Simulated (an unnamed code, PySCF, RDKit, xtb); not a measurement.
# BSi2H4Cl: from the formula to a structure, part 2 of 2

Given the formula BSi2H4Cl and nothing else, which arrangement of the atoms is the most stable in the gas at 298.15 K, and what are its properties?

xtb, the unnamed code and PySCF; isolated molecules. The steps go on from the part before.

### Step 11. c092a at MP2/def2-TZVPP

Contents of input.yaml:

```yaml
crystal:
  periodic: [false, false, false]
  atoms:
    - {symbol: B, position_ang: [-1.850830, 0.445416, 1.750298]}
    - {symbol: Cl, position_ang: [0.198122, 3.341967, 1.733672]}
    - {symbol: Si, position_ang: [-1.883136, -1.042975, 2.892251]}
    - {symbol: Si, position_ang: [-0.474163, 1.514340, 2.435799]}
    - {symbol: H, position_ang: [-2.782540, -2.226173, 2.825728]}
    - {symbol: H, position_ang: [-0.958405, -1.198150, 4.045570]}
    - {symbol: H, position_ang: [-2.541642, 0.662193, 0.808749]}
    - {symbol: H, position_ang: [0.362833, 1.199290, 3.618014]}
basis:
  gaussian: {orbitals: def2-TZVPP}
correlation: {method: mp2, frozen_orbitals: {B: 1, H: 0, Cl: 5, Si: 5}}
```

Command:

```bash
$ dft run input.yaml --threads 1 --pin off --max-ram 2610MiB --events-out events.jsonl --progress --plain --runs-dir runs
```

Standard output, shortened:

```text
Warning: RAYON_NUM_THREADS=1 ignored (pool sized by the plan → 1); use --threads N
Functional definition: HF
  name "HF"
[...]
1230 factors; integrals over basis functions are off by at most 1.1e-3 eV
[...]
mean field -28963.21299814 eV, -1064.3784457107 hartree, gradient 3.7e-6 eV, S^2 0.000000; 0 other end points of the search recorded, 0 dependent functions left out; unrestricted orbitals would lower it
[...]
16 core orbitals not correlated: weight in the atoms' cores, before any rotation towards them, 1.000 or more for the frozen orbitals, at most 0.000 for the correlated occupied ones
reference -28963.21299814 eV, -1064.3784457107 hartree; 11, 11 occupied and 186, 186 virtual orbitals, 1230 factors
second order -14.60910600 eV of doubles, -0.00000000 eV of singles
Total energy: -28977.82210414 eV, -1064.9153204540 hartree
```

Run time: 6.6 s. Hardware: 1 thread of Intel Xeon 6975P-C (Granite Rapids), shared host.

### Step 12. c434a at CCSD(T)/def2-SVP

Contents of input.yaml:

```yaml
crystal:
  periodic: [false, false, false]
  atoms:
    - symbol: B
      position_ang: [-0.443203, -0.022746, 2.221003]
    - symbol: Cl
      position_ang: [-2.573319, 2.653180, 3.064222]
    - symbol: Si
      position_ang: [-1.830689, -1.165453, 2.740401]
    - symbol: Si
      position_ang: [-0.806368, 1.809378, 2.382348]
    - symbol: H
      position_ang: [-3.148158, -0.708039, 3.248857]
    - symbol: H
      position_ang: [-1.803373, -2.652965, 2.717087]
    - symbol: H
      position_ang: [0.625358, -0.356979, 1.810059]
    - symbol: H
      position_ang: [0.067972, 2.968261, 2.065156]
basis:
  gaussian: {orbitals: def2-SVP}
correlation: {method: ccsd_t, frozen_orbitals: {B: 1, H: 0, Cl: 5, Si: 5}}
total_charge: 0
```

Command:

```bash
$ dft run input.yaml --threads 1 --pin off --max-ram 2610MiB --events-out events.jsonl --progress --plain --runs-dir runs
```

Standard output, shortened:

```text
Warning: RAYON_NUM_THREADS=1 ignored (pool sized by the plan → 1); use --threads N
[... 2 set-up lines as earlier in the session ...]
[...]
845 factors; integrals over basis functions are off by at most 1.0e-3 eV
[...]
mean field -28952.47779411 eV, -1063.9839342391 hartree, gradient 1.0e-6 eV, S^2 0.000000; 0 other end points of the search recorded, 0 dependent functions left out; unrestricted orbitals would lower it
16 core orbitals not correlated: weight in the atoms' cores, before any rotation towards them, 1.000 or more for the frozen orbitals, at most 0.000 for the correlated occupied ones
reference -28952.47779411 eV, -1063.9839342391 hartree; 11, 11 occupied and 61, 61 virtual orbitals, 845 factors
second order -11.33342594 eV of doubles, -0.00000000 eV of singles
cycle   1  -12.27277219 eV  change   -9.4e-1 eV  update   9.6e-2
[...]
cycle  10  -12.73684836 eV  change    1.6e-5 eV  update   2.1e-5
perturbative correction -0.49677771 eV, -0.0182562441 hartree
Total energy: -28965.71142018 eV, -1064.4702610271 hartree
```

Run time: 3.6 s. Hardware: 1 thread of Intel Xeon 6975P-C (Granite Rapids), shared host.

For c092a, c434a, c401a, c969a the log finds that unrestricted Hartree-Fock orbitals lie lower, a sign to watch the closed-shell reference there.

### Step 13. Free energies and the winner

Energies in kcal/mol from c092a; G adds the thermal terms to the CCSD(T)/def2-SVP + MP2/def2-TZVPP - MP2/def2-SVP energy. The columns left of the relaxed level are at the tight-binding geometries.

| label | SMILES | spin | GFN2-xTB | HF/STO-3G | r2SCAN-D4/def2-SVP | B3LYP/6-31G* | HF/def2-SVP | MP2/def2-SVP | CCSD(T)/def2-SVP + MP2/def2-TZVPP - MP2/def2-SVP | G | share at equilibrium | T1 |
| --- | --- | --- | --- | --- | --- | --- | --- | --- | --- | --- | --- | --- |
| c092a | [SiH2][BH][SiH][Cl] ‡ | singlet | 0.0 | 0.0 | 0.0 | 0.0 | 0.0 | 0.0 | 0.0 | 0.0 | 99.4 % | 0.014 |
| c434a | [SiH2][BH][SiH][Cl] ‡ | singlet | -2.0 | -1.2 | 0.3 | 2.8 | 2.1 | 2.5 | 3.1 | 3.1 | 0.5 % | 0.015 |
| c401a | B/[SiH]=[SiH]/Cl | singlet | 15.4 | -2.4 | 5.1 | 3.3 | -0.1 | 8.5 | 5.9 | 4.9 | < 0.1 % | 0.016 |
| c969a | B/[SiH]=[SiH]\Cl | singlet | 14.3 | -0.2 | 6.8 | 4.2 | 0.5 | 9.5 | 7.1 | 6.6 | < 0.1 % | 0.017 |

‡ marks the bonded skeleton alone, with all bonds drawn single: no Lewis structure was assigned that passes a check against the bond lengths.

Lowest found: c092a, `[SiH2][BH][SiH][Cl]` ‡, a singlet of point group Cs. Bond lengths: B1–Si3 1.876 Å, B1–Si4 1.873 Å, Cl2–Si4 2.070 Å, Si3–H5 1.488 Å, Si3–H6 1.486 Å, B1–H7 1.188 Å, Si4–H8 1.482 Å. Angles: Si3–B1–Si4 104.0°, B1–Si4–Cl2 128.2°, B1–Si3–H5 127.9°, B1–Si3–H6 123.0°, Si3–B1–H7 128.1°, Si4–B1–H7 127.8°, B1–Si4–H8 125.8°, Cl2–Si4–H8 105.9°, H5–Si3–H6 109.1°.

```xyz
8

B    -1.8508    0.4454    1.7503
Cl    0.1981    3.3420    1.7337
Si   -1.8831   -1.0430    2.8923
Si   -0.4742    1.5143    2.4358
H    -2.7825   -2.2262    2.8257
H    -0.9584   -1.1982    4.0456
H    -2.5416    0.6622    0.8087
H     0.3628    1.1993    3.6180
```

‡ marks the bonded skeleton alone, with all bonds drawn single: no Lewis structure was assigned that passes a check against the bond lengths.

### Step 14. Density, orbitals and dipole (PBE0/def2-TZVPD)

Contents of input.yaml:

```yaml
crystal:
  periodic: [false, false, false]
  atoms:
    - symbol: B
      position_ang: [-1.850830, 0.445416, 1.750298]
    - symbol: Cl
      position_ang: [0.198122, 3.341967, 1.733672]
    - symbol: Si
      position_ang: [-1.883136, -1.042975, 2.892251]
    - symbol: Si
      position_ang: [-0.474163, 1.514340, 2.435799]
    - symbol: H
      position_ang: [-2.782540, -2.226173, 2.825728]
    - symbol: H
      position_ang: [-0.958405, -1.198150, 4.045570]
    - symbol: H
      position_ang: [-2.541642, 0.662193, 0.808749]
    - symbol: H
      position_ang: [0.362833, 1.199290, 3.618014]
basis:
  gaussian:
    orbitals: def2-TZVPD
hamiltonian:
  xc: pbe0
output: {forces: true, orbitals: {seedname: orbitals}}
```

Command:

```bash
$ dft run input.yaml --threads 1 --pin off --max-ram 2610MiB --events-out events.jsonl --progress --plain --runs-dir runs
```

Standard output, shortened:

```text
Warning: RAYON_NUM_THREADS=1 ignored (pool sized by the plan → 1); use --threads N
Functional definition: PBE0
  name "PBE0"
[...]
1269 factors; their error is unknown
[...]
mean field -29007.93554219 eV, -1066.0219688908 hartree, gradient 2.3e-5 eV, S^2 0.000000; 0 other end points of the search recorded, 0 dependent functions left out
[...]
reference -29007.93558681 eV, -1066.0219705303 hartree; 27, 27 occupied and 178, 178 virtual orbitals, 1269 factors
[...]
Atom 3 at    -0.474163     1.514340     2.435799 Å, force    -0.038564     0.121450    -0.140281 eV/Å
Atom 4 at    -2.782540    -2.226173     2.825728 Å, force     0.007171     0.016853    -0.005196 eV/Å
Atom 5 at    -0.958405    -1.198150     4.045570 Å, force    -0.002686     0.019006    -0.017979 eV/Å
Atom 6 at    -2.541642     0.662193     0.808749 Å, force    -0.013774     0.001375    -0.016532 eV/Å
Atom 7 at     0.362833     1.199290     3.618014 Å, force    -0.012103     0.007716    -0.019492 eV/Å
Dipole moment:     0.063163    -0.230799     0.253311 e Å
```

Wall time 8.7 s (1 thread of Intel Xeon 6975P-C (Granite Rapids), shared host).

### Step 15. Frequencies after a tight-binding relaxation (GFN2-xTB)

Contents of start.xyz:

```xyz
8
c092a
B     -1.850830     0.445416     1.750298
Cl     0.198122     3.341967     1.733672
Si    -1.883136    -1.042975     2.892251
Si    -0.474163     1.514340     2.435799
H     -2.782540    -2.226173     2.825728
H     -0.958405    -1.198150     4.045570
H     -2.541642     0.662193     0.808749
H      0.362833     1.199290     3.618014
```

Command:

```bash
$ xtb start.xyz --gfn 2 --ohess tight
```

Standard output, shortened:

```text
[...]
         ::                     SUMMARY                     ::
         :::::::::::::::::::::::::::::::::::::::::::::::::::::
         :: total energy             -11.270921152729 Eh    ::
         :: gradient norm              0.000163507792 Eh/a0 ::
         :: HOMO-LUMO gap              1.371430193288 eV    ::
         ::.................................................::
         :: SCC energy               -11.345875331618 Eh    ::
         :: -> isotropic ES            0.042602678091 Eh    ::
         :: -> anisotropic ES         -0.003101509556 Eh    ::
         :: -> anisotropic XC         -0.009983449098 Eh    ::
         :: -> dispersion             -0.006067599362 Eh    ::
         :: repulsion energy           0.074954178889 Eh    ::
         :: add. restraining           0.000000000000 Eh    ::
         :: total charge              -0.000000000000 e     ::
         :::::::::::::::::::::::::::::::::::::::::::::::::::::
[...]
          | TOTAL ENERGY              -11.270921152761 Eh   |
          | TOTAL ENTHALPY            -11.225769938477 Eh   |
          | TOTAL FREE ENERGY         -11.265076327240 Eh   |
          | GRADIENT NORM               0.000163074694 Eh/α |
[...]
```

### Step 16. Electronic excitations (TD-B3LYP/def2-SVPD)

An in-house driver calls PySCF's response routines at TD-B3LYP/def2-SVPD; it has no typed input.

Standard output:

```text
coarse grid: 8440 points
cycle   1  E = -1065.9348758707  dE =  1.958e-01  |g| = 4.645e-01  |ddm| = 3.311e+00
cycle   2  E = -1065.8479044682  dE =  8.697e-02  |g| = 6.257e-01  |ddm| = 1.918e+00
cycle   3  E = -1066.0115004826  dE = -1.636e-01  |g| = 6.184e-02  |ddm| = 1.314e+00
cycle   4  E = -1066.0126035153  dE = -1.103e-03  |g| = 3.802e-02  |ddm| = 1.859e-01
cycle   5  E = -1066.0131423632  dE = -5.388e-04  |g| = 1.384e-02  |ddm| = 8.695e-02
cycle   6  E = -1066.0132303583  dE = -8.800e-05  |g| = 4.940e-03  |ddm| = 3.314e-02
cycle   7  E = -1066.0132398198  dE = -9.461e-06  |g| = 7.709e-04  |ddm| = 8.562e-03
final grid: 68296 points
cycle   8  E = -1066.1362875638  dE = -7.559e-06  |g| = 1.218e-03  |ddm| = 3.448e-02
cycle   9  E = -1066.1362874130  dE =  1.508e-07  |g| = 1.354e-03  |ddm| = 4.677e-03
cycle  10  E = -1066.1362880175  dE = -6.045e-07  |g| = 2.086e-04  |ddm| = 2.488e-03
cycle  11  E = -1066.1362880315  dE = -1.401e-08  |g| = 1.091e-04  |ddm| = 5.303e-04
cycle  12  E = -1066.1362880364  dE = -4.872e-09  |g| = 3.083e-05  |ddm| = 2.186e-04
cycle  13  E = -1066.1362880367  dE = -3.538e-10  |g| = 1.002e-05  |ddm| = 6.435e-05
converged SCF energy = -1066.1362880367

Static polarisability (au): isotropic 105.651, principal 69.630 82.894 164.428

Singlet excitations
state   eV       nm        f      main configurations
  1   3.4295    361.5   0.28751   H->L 0.96
  2   4.1459    299.1   0.00025   H-1->L 0.95
  3   4.4972    275.7   0.01651   H->L+1 0.94
  4   5.1469    240.9   0.00000   H-2->L 0.97
  5   5.2416    236.5   0.09483   H->L+2 0.93
  6   5.6015    221.3   0.00943   H-3->L 0.76, H->L+3 0.14
  7   5.7665    215.0   0.01550   H->L+3 0.40, H->L+4 0.36, H-3->L 0.21
  8   5.8769    211.0   0.06163   H->L+4 0.47, H->L+3 0.37, H->L+5 0.13

Triplet excitations (Tamm-Dancoff, eV): 1.6454 3.7355 3.9080
```

The roots found:

| excited state | energy (eV) | strength |
| --- | --- | --- |
| 1 | 3.429 | 0.2875 |
| 2 | 4.146 | 0.0003 |
| 3 | 4.497 | 0.0165 |
| 4 | 5.147 | 0.0000 |
| 5 | 5.242 | 0.0948 |
| 6 | 5.601 | 0.0094 |
| 7 | 5.766 | 0.0155 |
| 8 | 5.877 | 0.0616 |

### Step 17. NMR shieldings (GIAO PBE0/pcSseg-1)

An in-house driver calls PySCF's response routines at GIAO PBE0/pcSseg-1; it has no typed input.

Standard output:

```text
coarse grid: 8440 points
cycle   1  E = -1065.8416129625  dE =  2.196e-01  |g| = 4.522e-01  |ddm| = 2.661e+00
cycle   2  E = -1065.7850823277  dE =  5.653e-02  |g| = 5.742e-01  |ddm| = 1.389e+00
cycle   3  E = -1065.9113608685  dE = -1.263e-01  |g| = 4.914e-02  |ddm| = 9.515e-01
cycle   4  E = -1065.9118728301  dE = -5.120e-04  |g| = 3.593e-02  |ddm| = 1.319e-01
cycle   5  E = -1065.9123548446  dE = -4.820e-04  |g| = 9.255e-03  |ddm| = 6.235e-02
cycle   6  E = -1065.9123874493  dE = -3.260e-05  |g| = 3.716e-03  |ddm| = 1.840e-02
cycle   7  E = -1065.9123925439  dE = -5.095e-06  |g| = 5.584e-04  |ddm| = 5.149e-03
final grid: 68296 points
cycle   8  E = -1065.9320397508  dE = -1.611e-05  |g| = 3.779e-03  |ddm| = 1.297e-02
cycle   9  E = -1065.9320372061  dE =  2.545e-06  |g| = 4.031e-03  |ddm| = 8.384e-03
cycle  10  E = -1065.9320426379  dE = -5.432e-06  |g| = 9.036e-04  |ddm| = 6.287e-03
cycle  11  E = -1065.9320429299  dE = -2.919e-07  |g| = 2.063e-04  |ddm| = 1.409e-03
cycle  12  E = -1065.9320429432  dE = -1.332e-08  |g| = 6.011e-05  |ddm| = 3.141e-04
cycle  13  E = -1065.9320429444  dE = -1.256e-09  |g| = 2.119e-05  |ddm| = 1.108e-04
cycle  14  E = -1065.9320429446  dE = -1.783e-10  |g| = 5.570e-06  |ddm| = 3.960e-05
converged SCF energy = -1065.9320429446

GIAO shielding tensors (ppm)
atom      isotropic    diamagn.    paramagn.     s11        s22        s33       span
  0 B       77.592     200.198    -122.605     28.143     48.914    155.721    127.578
  1 Cl     754.172    1148.850    -394.678    555.987    800.044    906.486    350.500
  2 Si     141.960     880.640    -738.680   -223.006    241.855    407.031    630.037
  3 Si     141.378     879.860    -738.482    -94.104    254.715    263.522    357.626
  4 H       24.261      28.207      -3.946     20.887     23.563     28.332      7.445
  5 H       25.605      28.609      -3.004     22.640     24.125     30.050      7.409
  6 H       25.610      29.400      -3.789     23.612     25.802     27.417      3.805
  7 H       24.720      28.232      -3.512     20.695     24.559     28.906      8.211
```

Isotropic shieldings (absolute, not shifts):

| atoms | shielding (ppm) |
| --- | --- |
| B1 | 77.6 |
| Cl2 | 754.2 |
| Si3 | 142.0 |
| Si4 | 141.4 |
| H5 | 24.26 |
| H6 | 25.60 |
| H7 | 25.61 |
| H8 | 24.72 |

### Step 18. The cation at the same geometry (PBE0/def2-TZVPD)

Contents of input.yaml:

```yaml
crystal:
  periodic: [false, false, false]
  atoms:
    - {symbol: B, position_ang: [-1.850830, 0.445416, 1.750298]}
    - {symbol: Cl, position_ang: [0.198122, 3.341967, 1.733672]}
    - {symbol: Si, position_ang: [-1.883136, -1.042975, 2.892251]}
    - {symbol: Si, position_ang: [-0.474163, 1.514340, 2.435799]}
    - {symbol: H, position_ang: [-2.782540, -2.226173, 2.825728]}
    - {symbol: H, position_ang: [-0.958405, -1.198150, 4.045570]}
    - {symbol: H, position_ang: [-2.541642, 0.662193, 0.808749]}
    - {symbol: H, position_ang: [0.362833, 1.199290, 3.618014]}
basis:
  gaussian: {orbitals: def2-TZVPD}
total_charge: 1
magnetization: {spin_polarized: true, initial_magnetization: 1}
hamiltonian: {xc: {name: PBE0}}
```

Command:

```bash
$ dft run input.yaml --threads 1 --pin off --max-ram 2610MiB --events-out events.jsonl --progress --plain --runs-dir runs
```

Standard output, shortened:

```text
Warning: RAYON_NUM_THREADS=1 ignored (pool sized by the plan → 1); use --threads N
[... 2 set-up lines as earlier in the session ...]
[...]
1269 factors; their error is unknown
[...]
mean field -28999.71197452 eV, -1065.7197583529 hartree, gradient 7.4e-5 eV, S^2 0.753398; 0 other end points of the search recorded, 0 dependent functions left out
reference -28999.71201760 eV, -1065.7197599361 hartree; 27, 26 occupied and 178, 179 virtual orbitals, 1269 factors
Total energy: -28999.71201760 eV, -1065.7197599361 hartree
```

Wall time 13 s (1 thread of Intel Xeon 6975P-C (Granite Rapids), shared host); peak memory 0.62 GiB.

Difference from the parent: 8.22 eV.

### Step 19. The anion at the same geometry (PBE0/def2-TZVPD)

Changes to input.yaml since step 18:

```diff
@@ -12,5 +12,11 @@
 basis:
-  gaussian: {orbitals: def2-TZVPD}
-total_charge: 1
-magnetization: {spin_polarized: true, initial_magnetization: 1}
-hamiltonian: {xc: {name: PBE0}}
+  gaussian:
+    orbitals: def2-TZVPD
+total_charge: -1
+magnetization:
+  spin_polarized: true
+  initial_magnetization: 1
+hamiltonian:
+  xc: pbe0
+scf:
+  lower_state_search: "off"
```

Command:

```bash
$ dft run input.yaml --threads 1 --pin off --max-ram 2610MiB --events-out events.jsonl --progress --plain --runs-dir runs
```

Standard output, shortened:

```text
Warning: RAYON_NUM_THREADS=1 ignored (pool sized by the plan → 1); use --threads N
[... 2 set-up lines as earlier in the session ...]
[...]
1269 factors; their error is unknown
[...]
mean field -29009.18946614 eV, -1066.0680497459 hartree, gradient 3.7e-6 eV, S^2 0.793335; 0 other end points of the search recorded, 0 dependent functions left out
reference -29009.18951392 eV, -1066.0680515018 hartree; 28, 27 occupied and 177, 178 virtual orbitals, 1269 factors
Total energy: -29009.18951392 eV, -1066.0680515018 hartree
Checks for a lower state left out: stability, starts, cluster_reference, orbital_swaps, neighbouring_geometries, increment
```

Wall time 7.8 s (1 thread of Intel Xeon 6975P-C (Granite Rapids), shared host); peak memory 0.56 GiB.

Parent less the species with the added electron: 1.25 eV.

### Step 20. The triplet at the same geometry (PBE0/def2-TZVPD)

Contents of input.yaml:

```yaml
crystal:
  periodic: [false, false, false]
  atoms:
    - symbol: B
      position_ang: [-1.850830, 0.445416, 1.750298]
    - symbol: Cl
      position_ang: [0.198122, 3.341967, 1.733672]
    - symbol: Si
      position_ang: [-1.883136, -1.042975, 2.892251]
    - symbol: Si
      position_ang: [-0.474163, 1.514340, 2.435799]
    - symbol: H
      position_ang: [-2.782540, -2.226173, 2.825728]
    - symbol: H
      position_ang: [-0.958405, -1.198150, 4.045570]
    - symbol: H
      position_ang: [-2.541642, 0.662193, 0.808749]
    - symbol: H
      position_ang: [0.362833, 1.199290, 3.618014]
basis:
  gaussian:
    orbitals: def2-TZVPD
magnetization:
  spin_polarized: true
  initial_magnetization: 2
hamiltonian:
  xc: pbe0
```

Command:

```bash
$ dft run input.yaml --threads 1 --pin off --max-ram 2610MiB --events-out events.jsonl --progress --plain --runs-dir runs
```

Standard output, shortened:

```text
Warning: RAYON_NUM_THREADS=1 ignored (pool sized by the plan → 1); use --threads N
[... 2 set-up lines as earlier in the session ...]
[...]
1269 factors; their error is unknown
[...]
mean field -29006.39329870 eV, -1065.9652924876 hartree, gradient 3.6e-5 eV, S^2 2.012027; 0 other end points of the search recorded, 0 dependent functions left out
reference -29006.39334534 eV, -1065.9652942016 hartree; 28, 26 occupied and 177, 179 virtual orbitals, 1269 factors
Total energy: -29006.39334534 eV, -1065.9652942016 hartree
```

Run time: 12 s. Hardware: 1 thread of Intel Xeon 6975P-C (Granite Rapids), shared host; peak memory 0.63 GiB.

It lies 1.54 eV above the singlet.

### Step 21. Stability of the closed-shell solution (PBE0/def2-SVP)

Contents of run.py:

```python
from pyscf import gto, dft

mol = gto.Mole()
mol.atom = '''
B     -1.850830     0.445416     1.750298
Cl     0.198122     3.341967     1.733672
Si    -1.883136    -1.042975     2.892251
Si    -0.474163     1.514340     2.435799
H     -2.782540    -2.226173     2.825728
H     -0.958405    -1.198150     4.045570
H     -2.541642     0.662193     0.808749
H      0.362833     1.199290     3.618014
'''
mol.verbose = 3
mol.basis = 'def2-svp'
mol.spin = 0
mol.max_memory = 1860
mol.build()

mf = dft.RKS(mol)
mf.xc = 'pbe0'
mf = mf.density_fit(auxbasis='def2-universal-jkfit')
mf.max_cycle = 100
mf.grids.level = 3
mf.kernel()
if not mf.converged:
    mf = mf.newton().run(mf.mo_coeff, mf.mo_occ)

energy = mf.e_tot
print('Final energy', energy)
mo_i, mo_e, stable_i, stable_e = mf.stability(internal=True, external=True, return_status=True)
print('stable: internal', stable_i, 'external', stable_e)
```

Command:

```bash
$ OMP_NUM_THREADS=1 python run.py
```

Standard output:

```text
converged SCF energy = -1065.6325020145
Final energy -1065.6325020144973
<class 'pyscf.df.df_jk.DFRKS'> wavefunction is stable in the internal stability analysis
<class 'pyscf.df.df_jk.DFRKS'> wavefunction is stable in the real -> complex stability analysis
<class 'pyscf.df.df_jk.DFRKS'> wavefunction is stable in the RHF/RKS -> UHF/UKS stability analysis
stable: internal True external True
```

### Step 22. What came out

The summary covers parts 1 to 2.

| quantity | value |
| --- | --- |
| lowest structure found | [SiH2][BH][SiH][Cl] ‡, singlet, Cs |
| next finalist | [SiH2][BH][SiH][Cl] ‡, singlet, 3.1 kcal/mol higher in G |
| share at equilibrium, among the finalists | 99.4 % |
| funnel | 76 starts, 51 minima at GFN2-xTB, 19 screening runs, 2 rescued, 6 relaxed, 4 ranked |
| harmonic wavenumbers, lowest and highest (B3LYP/6-31G*) | 40 and 2716 cm⁻¹ |
| rotational constants, same geometry | 0.7291, 0.03911, 0.03712 cm⁻¹ |
| dipole moment (PBE0/def2-TZVPD) | 1.67 D |
| HOMO energy (PBE0/def2-TZVPD) | -6.49 eV |
| LUMO energy (PBE0/def2-TZVPD) | -2.81 eV |
| HOMO–LUMO gap (PBE0/def2-TZVPD) | 3.68 eV |
| lowest excitation (TD-B3LYP/def2-SVPD) | 3.43 eV (f = 0.288) |
| lowest triplet excitation, same level, Tamm-Dancoff | 1.65 eV |
| vertical ionisation energy | 8.22 eV |
| vertical electron affinity | 1.25 eV |
| vertical triplet less singlet | +1.54 eV |

In words: `[SiH2][BH][SiH][Cl]` ‡ comes out lowest. The next finalist is drawn with the same bonds. GFN2-xTB, r2SCAN-D4/def2-SVP, B3LYP/6-31G* and MP2/def2-SVP already put its bonding pattern lowest among the structures in one piece; HF/STO-3G favours the singlet B[SiH2][Si]Cl (c073c, not a finalist); HF/def2-SVP favours the singlet B/[SiH]=[SiH]/Cl. 20 minima inside the window were never screened. The search is not exhaustive (a finite list of starts, one conformer a finalist), so a lower isomer can't be ruled out. Patterns outside the rules of the enumeration were met only by chance. The lowest isomer need not be the one that is made and kept in a bottle, which depends on barriers.

‡ marks the bonded skeleton alone, with all bonds drawn single: no Lewis structure was assigned that passes a check against the bond lengths.
